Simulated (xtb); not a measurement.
# A workflow on C2H4B2 (SMILES BC1=CB1), part 2 of 2

xtb 6.7.1. The steps go on from the part before.

## Step 5: MgSH: a structure relaxation at GFN2-xTB (run 4)

Input file detailed.inp:

```
$chrg 0
$spin 1
$end
```

Input file input.xyz:

```xyz
3

Mg     1.366100    -0.566400     0.678300
S     -0.680600    -0.418400    -0.415200
H     -0.696400     0.920100    -0.276400
```

Command:

```console
xtb input.xyz --gfn 2 -I detailed.inp -o tight | tee out.txt
```

Standard output:

```text
* xtb version 6.7.1
[...]
          :  # basis functions                  21          :
[...]
          :  # electrons                         9          :
[...]
          :  Hamiltonian                  GFN2-xTB          :
[...]
          :  net charge                          0          :
          :  unpaired electrons                  1          :
[...]
   *** convergence criteria satisfied after 14 iterations ***
[...]
   *** GEOMETRY OPTIMIZATION CONVERGED AFTER 5 ITERATIONS ***
[...]
   *** convergence criteria satisfied after 3 iterations ***
[...]
         ::                     SUMMARY                     ::
         :::::::::::::::::::::::::::::::::::::::::::::::::::::
         :: total energy              -4.275232451539 Eh    ::
         :: gradient norm              0.000049587639 Eh/a0 ::
         :: HOMO-LUMO gap              4.377987659863 eV    ::
         ::.................................................::
         :: SCC energy                -4.287260961191 Eh    ::
         :: -> isotropic ES            0.027503052368 Eh    ::
         :: -> anisotropic ES          0.001389605950 Eh    ::
         :: -> anisotropic XC          0.001278722515 Eh    ::
         :: -> dispersion             -0.001340819996 Eh    ::
         :: repulsion energy           0.012028509651 Eh    ::
         :: add. restraining           0.000000000000 Eh    ::
         :: total charge               0.000000000000 e     ::
         :::::::::::::::::::::::::::::::::::::::::::::::::::::
[...]
         5        1.0000           -0.2970067              -8.0820 (HOMO)
         6                         -0.1361186              -3.7040 (LUMO)
[...]
     #   Z          covCN         q      C6AA      α(0)
     1  12 Mg       0.797     0.359   350.678    56.834
     2  16 S        1.719    -0.513   164.147    21.566
     3   1 H        0.923     0.153     1.370     1.830
[...]
     #   Z sym  total        # sym  WBO       # sym  WBO       # sym  WBO
 ---------------------------------------------------------------------------
     1  12 Mg   1.010 --     2 S    0.959
     2  16 S    1.885 --     1 Mg   0.959     3 H    0.926
     3   1 H    0.977 --     2 S    0.926
 ---------------------------------------------------------------------------
[...]
molecular dipole:
                 x           y           z       tot (Debye)
 q only:        1.420       0.272       0.800
   full:        1.601       0.325       0.904       4.747
molecular quadrupole (traceless):
[...]
          | TOTAL ENERGY               -4.275232451539 Eh   |
          | GRADIENT NORM               0.000049587639 Eh/α |
          | HOMO-LUMO GAP               4.377987659863 eV   |
           -------------------------------------------------
[...]
```

Standard error:

```text
normal termination of xtb
```

It took 0.042 s on 1 thread of Intel Xeon Platinum 8375C at 2.90GHz (Ice Lake), shared host.

Step by step:

```
step  energy from the first frame kept (eV)
   0                                 0.0000
   1                                -0.0087
   2                                -0.0096
   3                                -0.0097
   4                                -0.0097
```

After the run. Bond lengths: Mg1–S2 2.377 Å, S2–H3 1.332 Å. Angles: Mg1–S2–H3 91.1°.

## Step 6: C2H5B2MgS: a structure relaxation at GFN2-xTB (run 5)

Input file .CHRG:

```
0
```

Input file .UHF:

```
1
```

Input file struc.xyz:

```xyz
11

B     -0.554450     1.399700    -0.035830
C      0.009110     0.033550     0.036990
C      0.744830    -0.934350     0.669700
B      0.168040    -1.348620    -0.596440
H      0.043000     2.249700    -0.577270
H     -1.624140     1.613910     0.391290
H      1.291510    -0.967260     1.588580
H     -0.077910    -2.046640    -1.477030
Mg    -0.959600     0.189180     5.599370
S      0.627270     0.753340     3.996190
H      1.016410    -0.529760     3.880780
```

Command:

```console
xtb struc.xyz --opt tight > run.log
```

Standard output, shortened:

```text
* xtb version 6.7.1
[...]
          :  # basis functions                  41          :
[...]
          :  # electrons                        27          :
[...]
          :  Hamiltonian                  GFN2-xTB          :
[...]
          :  net charge                          0          :
          :  unpaired electrons                  1          :
[...]
   *** convergence criteria satisfied after 29 iterations ***
[...]
   *** GEOMETRY OPTIMIZATION CONVERGED AFTER 89 ITERATIONS ***
[...]
   *** convergence criteria satisfied after 3 iterations ***
[...]
         ::                     SUMMARY                     ::
         :::::::::::::::::::::::::::::::::::::::::::::::::::::
         :: total energy             -13.009245960959 Eh    ::
         :: gradient norm              0.000136274157 Eh/a0 ::
         :: HOMO-LUMO gap              2.372870232143 eV    ::
         ::.................................................::
         :: SCC energy               -13.176690844838 Eh    ::
         :: -> isotropic ES            0.071815002667 Eh    ::
         :: -> anisotropic ES          0.002378087502 Eh    ::
         :: -> anisotropic XC          0.007348232555 Eh    ::
         :: -> dispersion             -0.007270047107 Eh    ::
         :: repulsion energy           0.167444883879 Eh    ::
         :: add. restraining           0.000000000000 Eh    ::
         :: total charge              -0.000000000000 e     ::
         :::::::::::::::::::::::::::::::::::::::::::::::::::::
[...]
        14        1.0000           -0.3087612              -8.4018 (HOMO)
        15                         -0.2215598              -6.0289 (LUMO)
[...]
molecular dipole:
                 x           y           z       tot (Debye)
 q only:       -1.256       0.396      -0.229
   full:       -1.366       0.672      -0.025       3.870
molecular quadrupole (traceless):
[...]
          | TOTAL ENERGY              -13.009245960959 Eh   |
          | GRADIENT NORM               0.000136274157 Eh/α |
          | HOMO-LUMO GAP               2.372870232143 eV   |
           -------------------------------------------------
[...]
```

Standard error:

```text
normal termination of xtb
```

It also wrote xtbopt.xyz:

```text
11
 energy: -13.009245960959 gnorm: 0.000136274157 xtb: 6.7.1
B           -0.57552392181861        1.18408480843135        0.37551745154529
C           -0.33192894306549       -0.31632479524217        0.33735891817125
C           -0.24223413304131       -1.45643176139617        1.08946522658303
B           -0.08847988153536       -1.64625379233332       -0.35046824942488
H            0.29667912429884        1.90048697810400        0.00426273134514
H           -1.69515623842809        1.54696337987111        0.24921853455031
H           -0.28672627272431       -1.69617922121332        2.14562210812390
H            0.06346344627639       -2.25965774729452       -1.31280162028952
Mg          -0.17499948858748        1.20067576092982        2.57431018398819
S            1.85859425451665        0.52365073884578        3.69820314251682
H            1.86038205411226        1.43173565130574        4.66564157288552
```

Wall time 0.73 s (1 thread of Intel Xeon Platinum 8375C at 2.90GHz (Ice Lake), shared host).

Steps, from the record of the run:

```csv
step,energy from the first frame kept (eV)
0,0.0000
4,-0.0226
8,-0.1268
12,-0.3800
16,-0.4428
20,-0.4677
24,-0.7163
28,-0.8122
32,-0.8345
36,-0.8402
40,-0.8465
44,-0.8533
48,-0.8587
52,-0.8663
56,-0.8755
60,-0.8789
64,-0.8836
68,-0.8854
72,-0.8898
76,-0.8936
80,-0.8962
84,-0.8971
88,-0.8974
```

After the run. Bond lengths: B1–C2 1.521 Å, C2–C3 1.369 Å, C2–B4 1.517 Å, C3–B4 1.461 Å, B1–Mg9 2.235 Å, Mg9–S10 2.420 Å, B1–H5 1.188 Å, B1–H6 1.184 Å, C3–H7 1.084 Å, B4–H8 1.151 Å, S10–H11 1.327 Å. Some angles: B1–C2–C3 144.9°, B1–C2–B4 154.4°, C3–C2–B4 60.6°, C2–B1–Mg9 90.2°, C2–C3–B4 64.7°, C2–B4–C3 54.7°, B1–Mg9–S10 127.3°, C2–B1–H5 118.0°, C2–B1–H6 116.8°, H5–B1–Mg9 99.9°.

## Step 7: Results

The summary covers parts 1 to 2.

```
                                       quantity          value
       run 1, GFN2-xTB: total energy at the end    -8.69936 Eh
                 run 1, GFN2-xTB: dipole moment         0.41 D
                   run 1, GFN2-xTB: HOMO energy      -10.10 eV
                   run 1, GFN2-xTB: LUMO energy       -6.26 eV
                 run 1, GFN2-xTB: HOMO–LUMO gap        3.84 eV
             run 1, GFN2-xTB: dispersion energy   -8.54 kJ/mol
run 1, GFN2-xTB: mean polarisability (D4 model)     45.2 bohr³
                CH5AlS: total energy at the end    -8.98424 Eh
                          CH5AlS: dipole moment         1.60 D
                            CH5AlS: HOMO energy      -10.47 eV
                            CH5AlS: LUMO energy       -6.26 eV
                          CH5AlS: HOMO–LUMO gap        4.21 eV
                      CH5AlS: dispersion energy  -11.26 kJ/mol
         CH5AlS: mean polarisability (D4 model)     62.6 bohr³
             C3H9AlB2S: total energy at the end   -17.68766 Eh
                       C3H9AlB2S: dipole moment         1.27 D
                         C3H9AlB2S: HOMO energy      -10.07 eV
                         C3H9AlB2S: LUMO energy       -6.33 eV
                       C3H9AlB2S: HOMO–LUMO gap        3.74 eV
                   C3H9AlB2S: dispersion energy  -27.64 kJ/mol
      C3H9AlB2S: mean polarisability (D4 model)    107.9 bohr³
                  MgSH: total energy at the end    -4.27523 Eh
                            MgSH: dipole moment         4.75 D
              MgSH: HOMO energy (partly filled)       -8.08 eV
                              MgSH: LUMO energy       -3.70 eV
                        MgSH: dispersion energy   -3.52 kJ/mol
```

What this shows: Mulliken charges (run 1, GFN2-xTB) run from -0.10 on C2 to +0.20 on B1. The optimisation (C3H9AlB2S) took 51 steps and changed the energy by -0.052 eV. Mulliken charges (C3H9AlB2S) run from -0.20 on S11 to +0.36 on Al9. The optimisation (MgSH) took 5 steps and changed the energy by -0.010 eV. Mulliken charges (MgSH) run from -0.51 on S2 to +0.36 on Mg1. The optimisation (C2H5B2MgS) took 89 steps and changed the energy by -0.897 eV.
